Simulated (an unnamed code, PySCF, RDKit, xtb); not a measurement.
# C5H6O2S2: which of the isomers drawn lies lowest?, part 2 of 3

A sample of isomers of C5H6O2S2 is drawn. Aim: find which of them has the lowest free energy at 298.15 K, then its properties. The sample is small against all isomers, and the most stable one of this formula need not be in it.

xtb, the unnamed code and PySCF; isolated molecules. Earlier steps stand in the parts before.

## (6) The relaxed candidates

| label | spin | r2SCAN-D4/def2-SVP (kcal/mol) | PBE-D3(BJ)/def2-SVP, relaxed (kcal/mol) | time |
| --- | --- | --- | --- | --- |
| c985a | singlet | 0.0 | 0.0 | 41 s |
| c847a | singlet | 7.7 | 7.9 | 36 s |
| c773a | singlet | 29.3 | 26.1 | 24 s |

c985a: Bond lengths: C2–C4 1.366 Å, C4–C5 1.499 Å, C1–O6 1.427 Å, C2–O6 1.354 Å, C3–O7 1.207 Å, C2–S8 1.782 Å, C3–S8 1.816 Å, C3–S9 1.800 Å, C4–S9 1.761 Å, C1–H10 1.113 Å, C1–H11 1.105 Å, C1–H12 1.112 Å, C5–H13 1.110 Å, C5–H14 1.106 Å, C5–H15 1.111 Å. Some angles: C2–C4–C5 124.8°, C2–C4–S9 116.4°, C5–C4–S9 118.8°, C4–C2–O6 122.3°, C4–C2–S8 118.2°, O6–C2–S8 119.4°, C1–O6–C2 116.9°, O7–C3–S8 123.9°, O7–C3–S9 124.5°, S8–C3–S9 111.6°.

c847a: Bond lengths: C2–C3 1.332 Å, C2–C4 1.501 Å, C4–C5 1.523 Å, C5–O6 1.215 Å, C5–O7 1.356 Å, C1–S8 1.831 Å, C2–S8 1.789 Å, C3–S9 1.573 Å, C1–H10 1.107 Å, C1–H11 1.108 Å, C1–H12 1.105 Å, C4–H13 1.113 Å, C4–H14 1.110 Å, O7–H15 0.982 Å. Some angles: C2–C3–S9 178.7°, C3–C2–C4 126.9°, C3–C2–S8 109.9°, C4–C2–S8 123.1°, C2–C4–C5 115.2°, C4–C5–O6 127.0°, C4–C5–O7 110.3°, O6–C5–O7 122.7°, C1–S8–C2 103.1°, C2–C4–H13 110.1°.

c773a: Bond lengths: C3–C4 1.378 Å, C2–C5 1.404 Å, C4–C5 1.437 Å, C5–O7 1.335 Å, C1–S8 1.843 Å, C2–S8 1.777 Å, O6–S8 1.547 Å, C2–S9 1.744 Å, C3–S9 1.734 Å, C1–H10 1.107 Å, C1–H11 1.107 Å, C1–H12 1.106 Å, C3–H13 1.097 Å, C4–H14 1.098 Å, O7–H15 1.019 Å. Some angles: C3–C4–C5 112.6°, C4–C3–S9 113.1°, C2–C5–C4 111.1°, C2–C5–O7 125.3°, C4–C5–O7 123.6°, C5–C2–S8 121.6°, C5–C2–S9 112.5°, S8–C2–S9 125.8°, C1–S8–C2 98.7°, C1–S8–O6 104.4°.

## (7) Vibrations and thermal terms

The lowest few in one piece go on as finalists. In this search the thermal terms come from GFN2-xTB at its own nearest minimum. The first, c985a:

File start.xyz:

```xyz
15
c985a
C     -1.591876    -1.277489     3.143234
C      0.383649    -0.993579     1.863907
C      2.980189    -1.493929     2.254801
C      1.025603    -0.077312     1.080769
C      0.341298     0.937617     0.215857
O     -0.964733    -1.121974     1.870775
O      4.043388    -1.930031     2.625377
S      1.374195    -2.128113     2.816369
S      2.785103    -0.145297     1.079175
H     -1.258514    -2.212737     3.646137
H     -2.678755    -1.339817     2.951603
H     -1.378261    -0.413803     3.809989
H      0.691774     1.966782     0.439421
H     -0.749721     0.888638     0.388697
H      0.528659     0.750020    -0.862644
```

The run is started by

```sh
$ xtb start.xyz --gfn 2 --ohess tight
```

Standard output, cut to the lines that bear on the results:

```text
[...]
         ::                     SUMMARY                     ::
         :::::::::::::::::::::::::::::::::::::::::::::::::::::
         :: total energy             -28.379647285623 Eh    ::
         :: gradient norm              0.000728961433 Eh/a0 ::
         :: HOMO-LUMO gap              3.086868573933 eV    ::
         ::.................................................::
         :: SCC energy               -28.646797478781 Eh    ::
         :: -> isotropic ES            0.039624702005 Eh    ::
         :: -> anisotropic ES          0.000962097829 Eh    ::
         :: -> anisotropic XC          0.005418389593 Eh    ::
         :: -> dispersion             -0.014050367638 Eh    ::
         :: repulsion energy           0.267150193158 Eh    ::
         :: add. restraining           0.000000000000 Eh    ::
         :: total charge              -0.000000000000 e     ::
         :::::::::::::::::::::::::::::::::::::::::::::::::::::
[...]
          | TOTAL ENERGY              -28.379647285625 Eh   |
          | TOTAL ENTHALPY            -28.267300423434 Eh   |
          | TOTAL FREE ENERGY         -28.314871119007 Eh   |
          | GRADIENT NORM               0.000729036220 Eh/α |
[...]
```

## (8) Zero-point energy and free-energy terms

As xtb prints them, at 298.15 K, with its own treatment of low modes:

| label | SMILES | spin | lowest mode (cm⁻¹) | zero-point (kcal/mol) | G − E (kcal/mol) |
| --- | --- | --- | --- | --- | --- |
| c985a | COc1sc(=O)sc1C | singlet | 27 | 63.4 | 40.6 |
| c847a | CSC(=C=S)CC(=O)O | singlet | 18 | 62.6 | 38.7 |
| c773a | C[S@](=O)c1sccc1O | singlet | 42 | 63.1 | 41.2 |

## (9) Energies at the top level

Each finalist gets a single point at CCSD(T)/def2-SVP + MP2/def2-TZVPP - MP2/def2-SVP.

c985a, CCSD(T)/def2-SVP:

File input.yaml:

```yaml
crystal:
  periodic: [false, false, false]
  atoms:
    - {symbol: C, position_ang: [-1.591876, -1.277489, 3.143234]}
    - {symbol: C, position_ang: [0.383649, -0.993579, 1.863907]}
    - {symbol: C, position_ang: [2.980189, -1.493929, 2.254801]}
    - {symbol: C, position_ang: [1.025603, -0.077312, 1.080769]}
    - {symbol: C, position_ang: [0.341298, 0.937617, 0.215857]}
    - {symbol: O, position_ang: [-0.964733, -1.121974, 1.870775]}
    - {symbol: O, position_ang: [4.043388, -1.930031, 2.625377]}
    - {symbol: S, position_ang: [1.374195, -2.128113, 2.816369]}
    - {symbol: S, position_ang: [2.785103, -0.145297, 1.079175]}
    - {symbol: H, position_ang: [-1.258514, -2.212737, 3.646137]}
    - {symbol: H, position_ang: [-2.678755, -1.339817, 2.951603]}
    - {symbol: H, position_ang: [-1.378261, -0.413803, 3.809989]}
    - {symbol: H, position_ang: [0.691774, 1.966782, 0.439421]}
    - {symbol: H, position_ang: [-0.749721, 0.888638, 0.388697]}
    - {symbol: H, position_ang: [0.528659, 0.750020, -0.862644]}
basis:
  gaussian:
    orbitals: def2-SVP
correlation:
  method: ccsd_t
  frozen_orbitals: {C: 1, O: 1, H: 0, S: 5}
```

The run is started by

```sh
$ dft run input.yaml --threads 4 --pin off --max-ram 7830MiB --events-out events.jsonl --progress --plain --runs-dir runs
```

Standard output, cut to the lines that bear on the results:

```text
Warning: RAYON_NUM_THREADS=4 ignored (pool sized by the plan → 4); use --threads N
Functional definition: HF
  name "HF"
[...]
1621 factors; integrals over basis functions are off by at most 1.4e-3 eV
[...]
mean field -30940.95230527 eV, -1137.0590246880 hartree, gradient 9.8e-6 eV, S^2 0.000000; 0 other end points of the search recorded, 0 dependent functions left out; unrestricted orbitals would lower it
17 core orbitals not correlated: weight in the atoms' cores, before any rotation towards them, 1.000 or more for the frozen orbitals, at most 0.000 for the correlated occupied ones
reference -30940.95230527 eV, -1137.0590246880 hartree; 25, 25 occupied and 122, 122 virtual orbitals, 1621 factors
second order -35.38052167 eV of doubles, -0.00000000 eV of singles
cycle   1  -35.57177414 eV  change   -1.9e-1 eV  update   1.7e-1
[...]
cycle  11  -36.90650547 eV  change    3.6e-5 eV  update   1.9e-5
perturbative correction -1.47544503 eV, -0.0542216046 hartree
Total energy: -30979.33425576 eV, -1138.4695353524 hartree
```

It took 86 s on 4 threads of Arm Neoverse V1, shared host; peak memory 1.8 GiB.

## (10) c985a at MP2/def2-TZVPP

input.yaml: that of step 9 with these lines changed.

```diff
@@ -1 +1,4 @@
+basis:
+  gaussian:
+    orbitals: def2-TZVPP
 crystal:
@@ -18,7 +21,5 @@
     - {symbol: H, position_ang: [0.528659, 0.750020, -0.862644]}
-basis:
-  gaussian:
-    orbitals: def2-SVP
+total_charge: 0
 correlation:
-  method: ccsd_t
+  method: mp2
   frozen_orbitals: {C: 1, O: 1, H: 0, S: 5}
```

The run is started by

```sh
$ dft run input.yaml --threads 4 --pin off --max-ram 7830MiB --events-out events.jsonl --progress --plain --runs-dir runs
```

Standard output, cut to the lines that bear on the results:

```text
Warning: RAYON_NUM_THREADS=4 ignored (pool sized by the plan → 4); use --threads N
[... 2 set-up lines as earlier in the session ...]
[...]
2339 factors; integrals over basis functions are off by at most 1.1e-3 eV
[...]
mean field -30959.43839865 eV, -1137.7383760892 hartree, gradient 2.4e-6 eV, S^2 0.000000; 0 other end points of the search recorded, 0 dependent functions left out; unrestricted orbitals would lower it
17 core orbitals not correlated: weight in the atoms' cores, before any rotation towards them, 1.000 or more for the frozen orbitals, at most 0.000 for the correlated occupied ones
reference -30959.43839865 eV, -1137.7383760892 hartree; 25, 25 occupied and 343, 343 virtual orbitals, 2339 factors
second order -44.25932032 eV of doubles, -0.00000000 eV of singles
Total energy: -31003.69771897 eV, -1139.3648761111 hartree
```

Wall time 20 s (4 threads of Arm Neoverse V1, shared host); peak memory 1.6 GiB.

## (11) c847a at CCSD(T)/def2-SVP

File input.yaml:

```yaml
crystal:
  periodic: [false, false, false]
  atoms:
    - {symbol: C, position_ang: [-2.096332, -0.018950, -0.402755]}
    - {symbol: C, position_ang: [0.597455, 0.665762, 0.151414]}
    - {symbol: C, position_ang: [0.729169, 1.856149, -0.430582]}
    - {symbol: C, position_ang: [1.235003, 0.214606, 1.433399]}
    - {symbol: C, position_ang: [0.273222, -0.004062, 2.594497]}
    - {symbol: O, position_ang: [-0.934757, 0.129042, 2.578045]}
    - {symbol: O, position_ang: [0.953231, -0.386757, 3.703513]}
    - {symbol: S, position_ang: [-0.376561, -0.415632, -0.888660]}
    - {symbol: S, position_ang: [0.856195, 3.255073, -1.138995]}
    - {symbol: H, position_ang: [-2.378118, 0.986474, -0.771340]}
    - {symbol: H, position_ang: [-2.733326, -0.779710, -0.896348]}
    - {symbol: H, position_ang: [-2.196852, -0.072307, 0.696304]}
    - {symbol: H, position_ang: [1.775126, -0.745094, 1.275109]}
    - {symbol: H, position_ang: [2.008289, 0.938457, 1.766817]}
    - {symbol: H, position_ang: [0.272544, -0.511680, 4.400473]}
basis:
  gaussian:
    orbitals: def2-SVP
correlation:
  method: ccsd_t
  frozen_orbitals: {C: 1, O: 1, H: 0, S: 5}
```

The run is started by

```sh
$ dft run input.yaml --threads 4 --pin off --max-ram 7830MiB --events-out events.jsonl --progress --plain --runs-dir runs
```

Standard output, cut to the lines that bear on the results:

```text
Warning: RAYON_NUM_THREADS=4 ignored (pool sized by the plan → 4); use --threads N
[... 2 set-up lines as earlier in the session ...]
[...]
1620 factors; integrals over basis functions are off by at most 1.2e-3 eV
[...]
mean field -30941.10670797 eV, -1137.0646988824 hartree, gradient 2.1e-6 eV, S^2 0.000000; 0 other end points of the search recorded, 0 dependent functions left out
17 core orbitals not correlated: weight in the atoms' cores, before any rotation towards them, 1.000 or more for the frozen orbitals, at most 0.000 for the correlated occupied ones
reference -30941.10670797 eV, -1137.0646988824 hartree; 25, 25 occupied and 122, 122 virtual orbitals, 1620 factors
second order -35.15667610 eV of doubles, -0.00000000 eV of singles
cycle   1  -35.38525503 eV  change   -2.3e-1 eV  update   1.7e-1
[...]
cycle  10  -36.71836572 eV  change   -2.0e-5 eV  update   4.2e-5
perturbative correction -1.44247300 eV, -0.0530099051 hartree
Total energy: -30979.26754669 eV, -1138.4670838392 hartree
```

It took 85 s on 4 threads of Arm Neoverse V1, shared host; peak memory 1.8 GiB.

For c985a, c773a the log finds that unrestricted Hartree-Fock orbitals lie lower, a sign to watch the closed-shell reference there.

## (12) Putting it together

Energies in kcal/mol from c985a; G adds the thermal terms to the CCSD(T)/def2-SVP + MP2/def2-TZVPP - MP2/def2-SVP energy. The columns left of the relaxed level are at the tight-binding geometries.

| label | SMILES | spin | GFN2-xTB | HF/STO-3G | r2SCAN-D4/def2-SVP | PBE-D3(BJ)/def2-SVP | HF/def2-SVP | MP2/def2-SVP | CCSD(T)/def2-SVP + MP2/def2-TZVPP - MP2/def2-SVP | G | share at equilibrium | T1 |
| --- | --- | --- | --- | --- | --- | --- | --- | --- | --- | --- | --- | --- |
| c985a | COc1sc(=O)sc1C | singlet | 0.0 | 0.0 | 0.0 | 0.0 | 0.0 | 0.0 | 0.0 | 0.0 | 97.6 % | 0.016 |
| c847a | CSC(=C=S)CC(=O)O | singlet | 25.3 | 54.7 | 7.7 | 7.9 | -3.6 | 1.6 | 4.1 | 2.2 | 2.4 % | 0.016 |
| c773a | C[S@](=O)c1sccc1O | singlet | 18.5 | 118.5 | 29.3 | 26.1 | 34.9 | 29.1 | 12.0 | 12.6 | < 0.1 % | 0.016 |

Lowest found: c985a, `COc1sc(=O)sc1C`, a singlet. Bond lengths: C2–C4 1.366 Å, C4–C5 1.499 Å, C1–O6 1.427 Å, C2–O6 1.354 Å, C3–O7 1.207 Å, C2–S8 1.782 Å, C3–S8 1.816 Å, C3–S9 1.800 Å, C4–S9 1.761 Å, C1–H10 1.113 Å, C1–H11 1.105 Å, C1–H12 1.112 Å, C5–H13 1.110 Å, C5–H14 1.106 Å, C5–H15 1.111 Å. Some angles: C2–C4–C5 124.8°, C2–C4–S9 116.4°, C5–C4–S9 118.8°, C4–C2–O6 122.3°, C4–C2–S8 118.2°, O6–C2–S8 119.4°, C1–O6–C2 116.9°, O7–C3–S8 123.9°, O7–C3–S9 124.5°, S8–C3–S9 111.6°.

```xyz
15

C    -1.5919   -1.2775    3.1432
C     0.3836   -0.9936    1.8639
C     2.9802   -1.4939    2.2548
C     1.0256   -0.0773    1.0808
C     0.3413    0.9376    0.2159
O    -0.9647   -1.1220    1.8708
O     4.0434   -1.9300    2.6254
S     1.3742   -2.1281    2.8164
S     2.7851   -0.1453    1.0792
H    -1.2585   -2.2127    3.6461
H    -2.6788   -1.3398    2.9516
H    -1.3783   -0.4138    3.8100
H     0.6918    1.9668    0.4394
H    -0.7497    0.8886    0.3887
H     0.5287    0.7500   -0.8626
```

## (13) Density, orbitals and dipole (PBE0/def2-SVPD)

File input.yaml:

```yaml
crystal:
  periodic: [false, false, false]
  atoms:
    - {symbol: C, position_ang: [-1.591876, -1.277489, 3.143234]}
    - {symbol: C, position_ang: [0.383649, -0.993579, 1.863907]}
    - {symbol: C, position_ang: [2.980189, -1.493929, 2.254801]}
    - {symbol: C, position_ang: [1.025603, -0.077312, 1.080769]}
    - {symbol: C, position_ang: [0.341298, 0.937617, 0.215857]}
    - {symbol: O, position_ang: [-0.964733, -1.121974, 1.870775]}
    - {symbol: O, position_ang: [4.043388, -1.930031, 2.625377]}
    - {symbol: S, position_ang: [1.374195, -2.128113, 2.816369]}
    - {symbol: S, position_ang: [2.785103, -0.145297, 1.079175]}
    - {symbol: H, position_ang: [-1.258514, -2.212737, 3.646137]}
    - {symbol: H, position_ang: [-2.678755, -1.339817, 2.951603]}
    - {symbol: H, position_ang: [-1.378261, -0.413803, 3.809989]}
    - {symbol: H, position_ang: [0.691774, 1.966782, 0.439421]}
    - {symbol: H, position_ang: [-0.749721, 0.888638, 0.388697]}
    - {symbol: H, position_ang: [0.528659, 0.750020, -0.862644]}
basis:
  gaussian:
    orbitals: def2-SVPD
hamiltonian:
  xc: pbe0
output: {forces: true, orbitals: {seedname: orbitals}}
```

The run is started by

```sh
$ dft run input.yaml --threads 4 --pin off --max-ram 7830MiB --events-out events.jsonl --progress --plain --runs-dir runs
```

Standard output, cut to the lines that bear on the results:

```text
Warning: RAYON_NUM_THREADS=4 ignored (pool sized by the plan → 4); use --threads N
Functional definition: PBE0
  name "PBE0"
[...]
2149 factors; their error is unknown
[...]
mean field -31016.14814903 eV, -1139.8224209767 hartree, gradient 1.5e-5 eV, S^2 0.000000; 0 other end points of the search recorded, 0 dependent functions left out
[...]
reference -31016.14819834 eV, -1139.8224227888 hartree; 42, 42 occupied and 206, 206 virtual orbitals, 2149 factors
[...]
Atom 10 at    -2.678755    -1.339817     2.951603 Å, force     0.349825     0.019567     0.031986 eV/Å
Atom 11 at    -1.378261    -0.413803     3.809989 Å, force    -0.031746    -0.245143    -0.280466 eV/Å
Atom 12 at     0.691774     1.966782     0.439421 Å, force    -0.093918    -0.298458    -0.042463 eV/Å
Atom 13 at    -0.749721     0.888638     0.388697 Å, force     0.332988     0.030293    -0.054211 eV/Å
Atom 14 at     0.528659     0.750020    -0.862644 Å, force    -0.045574     0.040044     0.313423 eV/Å
Dipole moment:    -0.877299     0.345154    -0.016836 e Å
```

Wall time 13 s (4 threads of Arm Neoverse V1, shared host); peak memory 1.1 GiB.

## (14) Electronic excitations (TD-PBE0/def2-SVPD)

An in-house driver calls PySCF's response routines at TD-PBE0/def2-SVPD; it has no typed input.

Standard output:

```text
coarse grid: 14576 points
cycle   1  E = -1139.5257791476  dE =  1.411e+00  |g| = 8.923e-01  |ddm| = 7.903e+00
cycle   2  E = -1138.7326168881  dE =  7.932e-01  |g| = 2.162e+00  |ddm| = 4.277e+00
cycle   3  E = -1139.6782830171  dE = -9.457e-01  |g| = 2.165e-01  |ddm| = 3.435e+00
cycle   4  E = -1139.6851265049  dE = -6.843e-03  |g| = 1.371e-01  |ddm| = 5.259e-01
cycle   5  E = -1139.6891361042  dE = -4.010e-03  |g| = 2.588e-02  |ddm| = 2.657e-01
cycle   6  E = -1139.6892962553  dE = -1.602e-04  |g| = 1.049e-02  |ddm| = 9.489e-02
cycle   7  E = -1139.6893262791  dE = -3.002e-05  |g| = 2.847e-03  |ddm| = 3.026e-02
cycle   8  E = -1139.6893278855  dE = -1.606e-06  |g| = 9.156e-04  |ddm| = 7.980e-03
final grid: 134184 points
cycle   9  E = -1139.8224292715  dE = -1.139e-05  |g| = 1.455e-02  |ddm| = 1.429e-01
cycle  10  E = -1139.8223444722  dE =  8.480e-05  |g| = 2.504e-02  |ddm| = 6.451e-02
cycle  11  E = -1139.8224701503  dE = -1.257e-04  |g| = 4.059e-03  |ddm| = 4.748e-02
cycle  12  E = -1139.8224739194  dE = -3.769e-06  |g| = 5.518e-04  |ddm| = 6.847e-03
cycle  13  E = -1139.8224739842  dE = -6.479e-08  |g| = 1.454e-04  |ddm| = 1.953e-03
cycle  14  E = -1139.8224739883  dE = -4.105e-09  |g| = 6.263e-05  |ddm| = 3.621e-04
cycle  15  E = -1139.8224739892  dE = -9.222e-10  |g| = 2.606e-05  |ddm| = 2.019e-04
converged SCF energy = -1139.8224739892

Static polarisability (au): isotropic 108.074, principal 70.661 123.295 130.264

Singlet excitations
state   eV       nm        f      main configurations
  1   4.0323    307.5   0.00070   H->L+1 0.91, H->L 0.08
  2   4.5177    274.4   0.04354   H->L 0.89, H->L+1 0.08
  3   5.1036    242.9   0.00031   H-1->L 0.88
  4   5.3449    232.0   0.08085   H->L+2 0.84
  5   5.6584    219.1   0.01515   H->L+3 0.84
  6   5.7268    216.5   0.00078   H-2->L+1 0.65
  7   5.7934    214.0   0.00005   H-1->L+1 0.54, H-2->L 0.43
  8   6.1030    203.2   0.00252   H->L+4 0.71, H->L+5 0.12, H->L+6 0.09

Triplet excitations (Tamm-Dancoff, eV): 3.5651 3.6240 3.7741
```

The roots found:

| excited state | energy (eV) | strength |
| --- | --- | --- |
| 1 | 4.032 | 0.0007 |
| 2 | 4.518 | 0.0435 |
| 3 | 5.104 | 0.0003 |
| 4 | 5.345 | 0.0809 |
| 5 | 5.658 | 0.0152 |
| 6 | 5.727 | 0.0008 |
| 7 | 5.793 | 0.0001 |
| 8 | 6.103 | 0.0025 |

(Continued in part 3 of 3.)
